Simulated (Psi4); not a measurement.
# BeH2 (beryllium dihydride) at MN15/def2-TZVP (sweep point 8)

Aim: the vertical electron affinity of BeH2 (beryllium dihydride) at MN15/def2-TZVP (sweep point 8), from 2 runs. 

The results are computed with Psi4 1.11.

1 further run of the same task is left out (it didn't finish).

## Step 1: The structure to begin with

BeH2: 3 atoms, total charge 0, spin state singlet. As SMILES, `[BeH2]`. The shape comes from GFN2-xTB, which is rough for such elements, and wasn't checked as a minimum.

Bond lengths: Be1–H2 1.279 Å, Be1–H3 1.280 Å. Angles: H2–Be1–H3 179.9°.

## Step 2: The energy at MN15/def2-TZVP (sweep point 8)

File beh2.py:

```python
import psi4

psi4.set_memory(1600000000)
psi4.set_num_threads(1)
psi4.core.set_output_file('output.dat', False)

molecule = psi4.geometry("""
Be     0.000610    -0.000320     0.000290
H      0.710620     0.942160     0.493580
H     -0.711220    -0.941840    -0.493870
symmetry c1
""")

psi4.set_options({
    'basis': 'def2-TZVP',
    'reference': 'rks',
    'puream': True,
    'scf_type': 'pk',
    'dft_radial_points': 99,
    'dft_spherical_points': 590,
})

E, wfn = psi4.energy('mn15', return_wfn=True)
print(f'total energy {E:.8f} hartree = {E * 27.211386:.5f} eV')
for k, v in sorted(psi4.core.scalar_variables().items()):
    print(f'{k:45s} {v:18.10f}')
```

Launch:

```console
python beh2.py
```

output.dat:

```text
=> Loading Basis Set <=

    Name: DEF2-TZVP
    Role: ORBITAL
    Keyword: BASIS

         ---------------------------------------------------------
                                   SCF
                              RKS Reference
                        1 Threads,   1525 MiB Core
         ---------------------------------------------------------

  ==> Geometry <==

    Molecular point group: c1
    Full point group: Cs

    Geometry (in Angstrom), charge = 0, multiplicity = 1:

       Center              X                  Y                   Z               Mass
    ------------   -----------------  -----------------  -----------------  -----------------
         BE           0.000184134072    -0.000088196287    -0.000000000000     9.012183065000
         H            0.859286250942     0.947361711301     0.000000000000     1.007825032230
         H           -0.860932816480    -0.946573041581    -0.000000000000     1.007825032230

  Running in c1 symmetry.

  Rotational constants: A = 8936081.23644  B =      5.11041  C =      5.11041 [cm^-1]
  Rotational constants: A = 267896975875.92191  B = 153206.28346  C = 153206.19585 [MHz]
  Nuclear repulsion =    3.516067546292431

  Charge       = 0
  Multiplicity = 1
  Electrons    = 6
  Nalpha       = 3
  Nbeta        = 3

  ==> Algorithm <==

  SCF Algorithm Type is PK.
  DIIS enabled.
  MOM disabled.
  Fractional occupation disabled.
  Guess Type is SAD.
  Energy threshold   = 1.00e-06
  Density threshold  = 1.00e-06
  Integral threshold = 1.00e-12

  ==> Primary Basis <==

  Basis Set: DEF2-TZVP
    Blend: DEF2-TZVP
    Number of shells: 17
    Number of basis functions: 31
    Number of Cartesian functions: 32
    Spherical Harmonics?: true
    Max angular momentum: 2

  ==> DFT Potential <==

   => LibXC <=

    Version 7.1.2

   => Composite Functional: MN15 <=

   MN15 Hybrid Meta-GGA Exchange-Correlation Functional

    Deriv               =              1
    GGA                 =           TRUE
    Meta                =           TRUE

    Exchange Hybrid     =           TRUE
    MP2 Hybrid          =          FALSE

   => Exchange Functionals <=

    1.0000   XC_HYB_MGGA_X_MN15

   => Exact (HF) Exchange <=

    0.4400               HF

   => Correlation Functionals <=

    1.0000   XC_MGGA_C_MN15

   => LibXC Density Thresholds  <==

    XC_MGGA_C_MN15:  1.00E-15
    XC_HYB_MGGA_X_MN15:  1.00E-15

   => Molecular Quadrature <=

    Radial Scheme          =       TREUTLER
    Pruning Scheme         =           NONE
    Nuclear Scheme         =       TREUTLER

    Blocking Scheme        =         OCTREE
    BS radius alpha        =              1
    Pruning alpha          =              1
    Radial Points          =             99
    Spherical Points       =            590
    Total Points           =         169952
    Total Blocks           =           1316
    Max Points             =            256
    Max Functions          =             31
    Weights Tolerance      =       1.00E-15

  ==> Integral Setup <==

  Using in-core PK algorithm.
   Calculation information:
      Number of atoms:                   3
      Number of AO shells:              17
      Number of primitives:             28
      Number of atomic orbitals:        32
      Number of basis functions:        31

      Integral cutoff                 1.00e-12
      Number of threads:                 1

  Performing in-core PK
  Using 246512 doubles for integral storage.
  We computed 11780 shell quartets total.
  Whereas there are 11781 unique shell quartets.

  ==> DiskJK: Disk-Based J/K Matrices <==

    J tasked:                  Yes
    K tasked:                  Yes
    wK tasked:                  No
    Memory [MiB]:              779
    Schwarz Cutoff:          1E-12

  Cached 100.0% of DFT collocation blocks in 0.356 [GiB].

  Minimum eigenvalue in the overlap matrix is 9.4730538852E-03.
  Reciprocal condition number of the overlap matrix is 1.9851592570E-03.
    Using symmetric orthogonalization.

  ==> Pre-Iterations <==

  SCF Guess: Superposition of Atomic Densities via on-the-fly atomic UHF (no occupation information).

   -------------------------
    Irrep   Nso     Nmo
   -------------------------
     A         31      31
   -------------------------
    Total      31      31
   -------------------------

  ==> Iterations <==

                        Total Energy        Delta E     RMS |[F,P]|

   @RKS iter SAD:   -15.42904316743656   -1.54290e+01   0.00000e+00
   @RKS iter   1:   -15.86749204304814   -4.38449e-01   5.65241e-03 ADIIS/DIIS
   @RKS iter   2:   -15.89287177960408   -2.53797e-02   1.55424e-03 ADIIS/DIIS
   @RKS iter   3:   -15.89397403891090   -1.10226e-03   1.16212e-04 ADIIS/DIIS
   @RKS iter   4:   -15.89398376359626   -9.72469e-06   2.79908e-05 DIIS
   @RKS iter   5:   -15.89398426774531   -5.04149e-07   3.09622e-06 DIIS
   @RKS iter   6:   -15.89398427806976   -1.03245e-08   4.68823e-07 DIIS
  Energy and wave function converged.

  ==> Post-Iterations <==

   Electrons on quadrature grid:
      Ntotal   =    6.0000000043 ; deviation = 4.298e-09

    Orbital Energies [Eh]
    ---------------------

    Doubly Occupied:

       1A     -4.045482     2A     -0.392635     3A     -0.351028

    Virtual:

       4A     -0.007512     5A     -0.007511     6A      0.073345
       7A      0.114056     8A      0.152499     9A      0.265794
      10A      0.265794    11A      0.360616    12A      0.367745
      13A      0.367757    14A      0.380326    15A      0.407714
      16A      0.407714    17A      0.440004    18A      0.685212
      19A      0.961740    20A      1.546208    21A      1.546212
      22A      1.821170    23A      1.821171    24A      1.884885
      25A      2.150981    26A      2.666577    27A      2.762379
      28A      5.192853    29A      5.192853    30A      5.510176
      31A      7.247199

    Final Occupation by Irrep:
              A
    DOCC [     3 ]
    NA   [     3 ]
    NB   [     3 ]

  @RKS Final Energy:   -15.89398427806976

   => Energetics <=

    Nuclear Repulsion Energy =              3.5160675462924313
    One-Electron Energy =                 -27.2872557838459322
    Two-Electron Energy =                   9.9419107894694658
    DFT Exchange-Correlation Energy =      -2.0647068299857274
    Empirical Dispersion Energy =           0.0000000000000000
    VV10 Nonlocal Energy =                  0.0000000000000000
    Total Energy =                        -15.8939842780697642

Computation Completed

Properties will be evaluated at   0.000000,   0.000000,   0.000000 [a0]

Properties computed using the SCF density matrix

 Multipole Moments:

 ------------------------------------------------------------------------------------
     Multipole            Electronic (a.u.)      Nuclear  (a.u.)        Total (a.u.)
 ------------------------------------------------------------------------------------

 L = 1.  Multiply by 2.5417464519 to convert [e a0] to [Debye]
 Dipole X            :          0.0032371           -0.0017197            0.0015174
 Dipole Y            :         -0.0015856            0.0008237           -0.0007619
 Dipole Z            :          0.0000000            0.0000000            0.0000000
 Magnitude           :                                                    0.0016979

 ------------------------------------------------------------------------------------

	total time  =          3 seconds =       0.05 minutes
```

Standard output:

```text
total energy -15.89398428 hartree = -432.49734 eV
CURRENT ENERGY                                    -15.8939842781
CURRENT REFERENCE ENERGY                          -15.8939842781
DD SOLVATION ENERGY                                 0.0000000000
DFT FUNCTIONAL TOTAL ENERGY                       -15.8939842781
DFT TOTAL ENERGY                                  -15.8939842781
DFT VV10 ENERGY                                     0.0000000000
DFT XC ENERGY                                      -2.0647068300
GRID ELECTRONS ALPHA                                3.0000000021
GRID ELECTRONS BETA                                 3.0000000021
GRID ELECTRONS TOTAL                                6.0000000043
NUCLEAR REPULSION ENERGY                            3.5160675463
ONE-ELECTRON ENERGY                               -27.2872557838
PCM POLARIZATION ENERGY                             0.0000000000
PE ENERGY                                           0.0000000000
SCF ITERATION ENERGY                              -15.8939842781
SCF ITERATIONS                                      6.0000000000
SCF TOTAL ENERGY                                  -15.8939842781
TWO-ELECTRON ENERGY                                 9.9419107895
XC GRID RADIAL POINTS                              99.0000000000
XC GRID SPHERICAL POINTS                          590.0000000000
XC GRID TOTAL POINTS                           169952.0000000000
```

Run time: 3.9 s. Hardware: 1 thread of Intel Xeon 6975P-C (Granite Rapids), shared host; peak memory 0.58 GiB.

## Step 3: The doublet anion at the same level

File beh2.py:

```python
import psi4

psi4.set_memory(1600000000)
psi4.set_num_threads(1)
psi4.core.set_output_file('run.log', False)

geom = psi4.geometry("""
-1 2
Be     0.000610    -0.000320     0.000290
H      0.710620     0.942160     0.493580
H     -0.711220    -0.941840    -0.493870
units angstrom
symmetry c1
""")

psi4.set_options({
    'basis': 'def2-TZVP',
    'reference': 'uks',
    'puream': True,
    'scf_type': 'pk',
    'dft_radial_points': 99,
    'dft_spherical_points': 590,
    'maxiter': 150,
})

E, wfn = psi4.energy("MN15", return_wfn=True)
print('E =', round(E, 9))
```

Launch:

```console
python beh2.py
```

run.log:

```text
[...]
  Running in c1 symmetry.
[...]
  Nuclear repulsion =    3.516067546292431
[...]
  Multiplicity = 2
[...]
  Nalpha       = 4
  Nbeta        = 3
[...]
    Number of basis functions: 31
[...]
   @UKS iter   1:   -15.76409906025372   -3.35056e-01   8.55323e-03 ADIIS/DIIS
[...]
   @UKS iter   8:   -15.85039120717437   -5.39110e-09   3.25145e-07 DIIS
[...]
   @S^2 Observed:                7.519953576E-01
[...]
    Orbital Energies [Eh]
    ---------------------
    Alpha Occupied:
       1A     -3.770068     2A     -0.155999     3A     -0.119418
       4A      0.116288
    Alpha Virtual:
       5A      0.187797     6A      0.196771     7A      0.293458
       8A      0.312447     9A      0.397045    10A      0.453167
      11A      0.539677    12A      0.541240    13A      0.554511
      14A      0.576690    15A      0.576956    16A      0.593913
      17A      0.608351    18A      0.893186    19A      1.097328
      20A      1.771583    21A      1.786567    22A      2.021965
      23A      2.053901    24A      2.098670    25A      2.381968
[...]
  @UKS Final Energy:   -15.85039120717437
   => Energetics <=
    Nuclear Repulsion Energy =              3.5160675462924313
    One-Electron Energy =                 -28.7409726525508518
    Two-Electron Energy =                  11.5341725727787914
    DFT Exchange-Correlation Energy =      -2.1596586736947421
    Empirical Dispersion Energy =           0.0000000000000000
    VV10 Nonlocal Energy =                  0.0000000000000000
    Total Energy =                        -15.8503912071743684
[...]
 Multipole Moments:
 ------------------------------------------------------------------------------------
     Multipole            Electronic (a.u.)      Nuclear  (a.u.)        Total (a.u.)
 ------------------------------------------------------------------------------------
 L = 1.  Multiply by 2.5417464519 to convert [e a0] to [Debye]
 Dipole X            :         -0.0026984           -0.0017197           -0.0044181
 Dipole Y            :          0.0038697            0.0008237            0.0046934
 Dipole Z            :          0.0000000            0.0000000            0.0000000
 Magnitude           :                                                    0.0064458
[...]
```

On the terminal:

```text
E = -15.850391207
```

It took 5.4 s on 1 thread of Intel Xeon 6975P-C (Granite Rapids), shared host; peak memory 0.58 GiB.

## Step 4: Results

At MN15/def2-TZVP (sweep point 8):

| quantity | value |
| --- | --- |
| singlet BeH2: total energy | -15.89398 Eh |
| singlet BeH2: dipole moment | 0.00 D |
| singlet BeH2: HOMO energy | -9.55 eV |
| singlet BeH2: LUMO energy | -0.20 eV |
| singlet BeH2: HOMO–LUMO gap | 9.35 eV |
| doublet anion: total energy | -15.85039 Eh |
| doublet anion: HOMO energy (highest over α and β) | 3.16 eV |
| doublet anion: LUMO energy (lowest over α and β) | 5.11 eV |
| doublet anion: ⟨S²⟩ | 0.752 |
| vertical electron affinity (to the doublet anion) | -1.186 eV |

In words: The anion lies 1.19 eV (114 kJ/mol) above the neutral: the electron isn't bound at this level, and such a value depends on the basis. Without diffuse functions anions come out too high. The HOMO (doublet anion) lies at positive energy, 3.16 eV; only total energies tell whether the electron is bound.
